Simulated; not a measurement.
# RuAu: a trial structure relaxed, part 2 of 2

Aim: relax RuAu from this start, CoO type (I4/mmm, No. 139), and see where it ends.

DFT PBE, scalar-relativistic, plane waves, PAW.

**4. Full relaxation**

Input file input.yaml:

```yaml
crystal:
  lattice:
    - [0.0, 2.6367940576, 2.6367940576]
    - [2.6367940576, 0.0, 2.6367940576]
    - [2.6367940576, 2.6367940576, 0.0]
  atoms:
    - { symbol: Ru, position: [0.0, 0.0, 0.0] }
    - { symbol: Au, position: [0.5, 0.5, 0.5] }
basis:
  ecutwfc: 420
kpoints:
  mp_grid: { grid: [18, 18, 18] }
hamiltonian:
  xc: pbe
scf:
  occupations: { method: gaussian, width: 0.1 }
output:
  forces: true
  stress: true
  eigenvalues: true
relax:
  adjacent_minimum: "off"
  f_tol: 0.01
  max_steps: 80
  cell: { stress_tol: 0.05 }
```

The run is started by

```bash
$ dft run input.yaml --threads 1 --pin off --max-ram 2560MiB --backend cpu --events-out ev --progress --plain --runs-dir out
```

The log of the run (excerpt; [...] marks lines left out):

```text
Warning: RAYON_NUM_THREADS=1 ignored (pool sized by the plan → 1); use --threads N
[...]
Pseudopotentials: kind: paw
Pseudopotential: Ru, paw, valence charge 16, recommended cutoff 420 eV (normal), Ru.paw
Pseudopotential: Au, paw, valence charge 19, recommended cutoff 420 eV (normal), Au.paw
Functional definition: PBE
[...]
Crystal: 2 atoms, lattice volume = 36.666 Å³
Basis set: ecut = 420 eV, 725 PW (Γ), exchange–correlation on 50×50×50 points (8 copies of the dense FFT grid, shifted against one another)
Bands: 22, of which v1, the nominal top of the filled ones, is band 18 counted from 1 (17 counted from 0)
Symmetry: 48 space group operations
Space group: Fm-3m (ITA 225), of the structure as read, at distance tolerance 3.3e-5 Å
k-points: 195 of 5832
[...]
SCF iter   1: F=—  HF=-19025.503781 eV  |F-HF|=—  |Δ(HF+E_count)|=         —  Δρ=1.36e-2  dr2=4.69e-2  ethr=1.77e-3  ⟨swp⟩=4.8  Hψ=16413  notcnv=0
[...]
--- Forces (eV/Å), atoms counted from 1 ---
  atom   1  Ru    -0.00000000     0.00000000    -0.00000000
  atom   2  Au     0.00000000    -0.00000000     0.00000000
[...]
--- Stress (GPa, compression-positive) ---
        0.000239       0.000000       0.000000
        0.000000       0.000239       0.000000
        0.000000       0.000000       0.000239
  P = ⅓ Tr σ = 0.0002 GPa (0.002 kbar)
--- Band table (eV; the first three rows and the last of 195) ---
[... band rows left out ...]
[...]
--- Relaxed structure (3 steps of the walk, 3 accepted, 1 SCFs on fresh bases) ---
  F+E_penalty+E_count = -19025.49923610 eV   max|allowed force component| = 1.893e-29 eV/Å   (the final SCF, on the basis selected at the relaxed cell)
  cell:  # Å, volume = 36.6505 Å³
    - [-7.133520855227614e-34, 2.63643313992955, 2.63643313992955]
    - [2.63643313992955, -1.1846739976482248e-33, 2.63643313992955]
    - [2.63643313992955, 2.63643313992955, -1.7451649221841185e-33]
  atoms:
    - { symbol: Ru, position: [-2.0804204570808564e-38, 1.9318189955140332e-38, 1.9318189955097082e-38] }
    - { symbol: Au, position: [0.5, 0.5, 0.5] }
```

Wall time 15 s (1 thread of Intel Xeon 6975P-C (Granite Rapids), shared host); peak memory 0.48 GiB.

Step by step:

| step | energy from step 1 (eV/cell) | largest force component (eV/Å) | pressure (GPa) | volume (Å³) |
| --- | --- | --- | --- | --- |
| 1 | 0.0000 | 0.0000 | -0.06 | 36.67 |
| 2 | 0.0000 | 0.0000 | 0.06 | 36.64 |
| 3 | 0.0000 | 0.0000 | 0.00 | 36.65 |
| 4 | 0.0000 | 0.0000 | 0.00 | 36.65 |

Step 1 is the start. Step 4 repeats the geometry before it on a plane-wave basis chosen anew for that cell, so its energy need not be comparable with the rows above.

Lengths and angles in the start's conventional setting:

|  | before | after | change |
| --- | --- | --- | --- |
| a (Å) | 5.274 | 5.273 | 0.0 % |
| b (Å) | 5.274 | 5.273 | 0.0 % |
| c (Å) | 5.274 | 5.273 | 0.0 % |
| volume (Å³/atom) | 18.33 | 18.33 | 0.0 % |
| shortest distance (Å) | 2.637 | 2.636 | 0.0 % |
| space group (0.01 Å) | Fm-3m | Fm-3m | same |

The run keeps the 48 symmetry operations of the start, so it could not have lowered the symmetry.

**5. Variant: ecutwfc 200 eV, accuracy low**

Input file input.yaml:

```yaml
crystal:
  lattice:
    - [0.0, 2.6364331399, 2.6364331399]
    - [2.6364331399, 0.0, 2.6364331399]
    - [2.6364331399, 2.6364331399, 0.0]
  atoms:
    - { symbol: Ru, position: [0.0, 0.0, 0.0] }
    - { symbol: Au, position: [0.5, 0.5, 0.5] }
basis:
  ecutwfc: "200 eV"
kpoints:
  mp_grid: { grid: [18, 18, 18] }
hamiltonian:
  xc: pbe
scf:
  occupations: { method: gaussian, width: 0.1 }
output:
  forces: true
  eigenvalues: true
  stress: true
accuracy: low
```

The run is started by

```bash
$ dft run input.yaml --threads 1 --pin off --max-ram 2560MiB --backend cpu --events-out ev --progress --plain --runs-dir out
```

The log of the run (excerpt; [...] marks lines left out):

```text
Warning: basis.ecutwfc = 200 eV is below the records' recommended 420 eV, and the density's cutoff is lower with it unless basis.ecutrho_ratio is high enough to keep the records' density cutoff: compare with a run at a higher cutoff
Warning: RAYON_NUM_THREADS=1 ignored (pool sized by the plan → 1); use --threads N
[...]
[... 4 set-up lines as earlier in the session ...]
[...]
Crystal: 2 atoms, lattice volume = 36.651 Å³
Basis set: ecut = 200 eV, 259 PW (Γ), exchange–correlation on 36×36×36 points (8 copies of the dense FFT grid, shifted against one another)
Bands: 22, of which v1, the nominal top of the filled ones, is band 18 counted from 1 (17 counted from 0)
[... 2 set-up lines as earlier in the session ...]
k-points: 195 of 5832
[...]
SCF iter   1: F=—  HF=-19008.120298 eV  |F-HF|=—  |Δ(HF+E_count)|=         —  Δρ=1.37e-1  dr2=3.93e0  ethr=1.77e-3  ⟨swp⟩=4.2  Hψ=15483  notcnv=0
[...]
SCF iter   7: F=-19006.552651 eV  HF=-19006.552651 eV  |F-HF|=1.12e-9  |Δ(HF+E_count)|=   4.52e-7  Δρ=7.13e-6  dr2=1.73e-8  ethr=2.86e-10  ⟨swp⟩=5.2  Hψ=16331  notcnv=0
[...]
SCF converged after 7 iterations
Free energy (F): -19006.552651 eV
[...]
E sigma→0 (E₀):  -19006.537670 eV
Entropy (-TS):   -0.029963 eV (-14.981 meV/atom)
Fermi energy:    17.211231 eV
[...]
--- Forces (eV/Å), atoms counted from 1 ---
  atom   1  Ru    -0.00000000     0.00000000    -0.00000000
  atom   2  Au     0.00000000     0.00000000    -0.00000000
[...]
--- Stress (GPa, compression-positive) ---
      -12.129917      -0.000000      -0.000000
        0.000000     -12.129917       0.000000
        0.000000       0.000000     -12.129917
  P = ⅓ Tr σ = -12.1299 GPa (-121.299 kbar)
--- Band table (eV; the first three rows and the last of 195) ---
  k-point 0: bands = ["-91.2970", "-56.8399", "-41.7661", "-41.7661", "-41.7661", "-26.0785", "-26.0785", "-26.0785", "9.7300", "11.5737", "11.5737", "11.7041", "11.7041", "11.7041", "17.1421", "17.1421", "17.1421", "18.2637", "18.2637", "27.1569", "27.5493", "27.5493"]
[...]
```

It took 1.7 s on 1 thread of Intel Xeon 6975P-C (Granite Rapids), shared host; peak memory 0.37 GiB.

| run | ending | energy change | pressure (GPa) | gap (eV) | force (eV/Å) | cycles | time |
| --- | --- | --- | --- | --- | --- | --- | --- |
| step 4 | converged | 0 | 0.0 | 0.00 | 0.00 | - | 15 s |
| variant | converged | +9.47 eV/atom | -12.1 | 0.00 | 0.00 | 7 | 1.7 s |

Changing the cutoff and accuracy level moves the energy by +9.47 eV/atom, and the pressure goes from 0.0 to -12.1 GPa. The log warns that the cutoff is under what these potentials recommend, so the shift holds truncation error. The variant is not converged in its settings.

**6. Results**

This closing draws on all 2 parts. Changes of volume or cell count from the first structure of part 1.

Formation energies count from the elements, computed with the same settings in runs not shown here.

| quantity | value |
| --- | --- |
| cell (conventional) | a = 5.273 Å, b = 5.273 Å, c = 5.273 Å, α = 90.00°, β = 90.00°, γ = 90.00° |
| space group | Fm-3m (No. 225) |
| volume | 18.33 Å³/atom |
| gap on the mesh | none (metal) |
| formation energy from the elements | +1.264 eV/atom |

What this shows: The structure ended in another space group than at the start: I4/mmm to Fm-3m. The formation energy of +1.26 eV/atom is positive, so the elements lie lower than this structure; another structure of the compound can lie lower. Spin-orbit coupling is left out for Au.
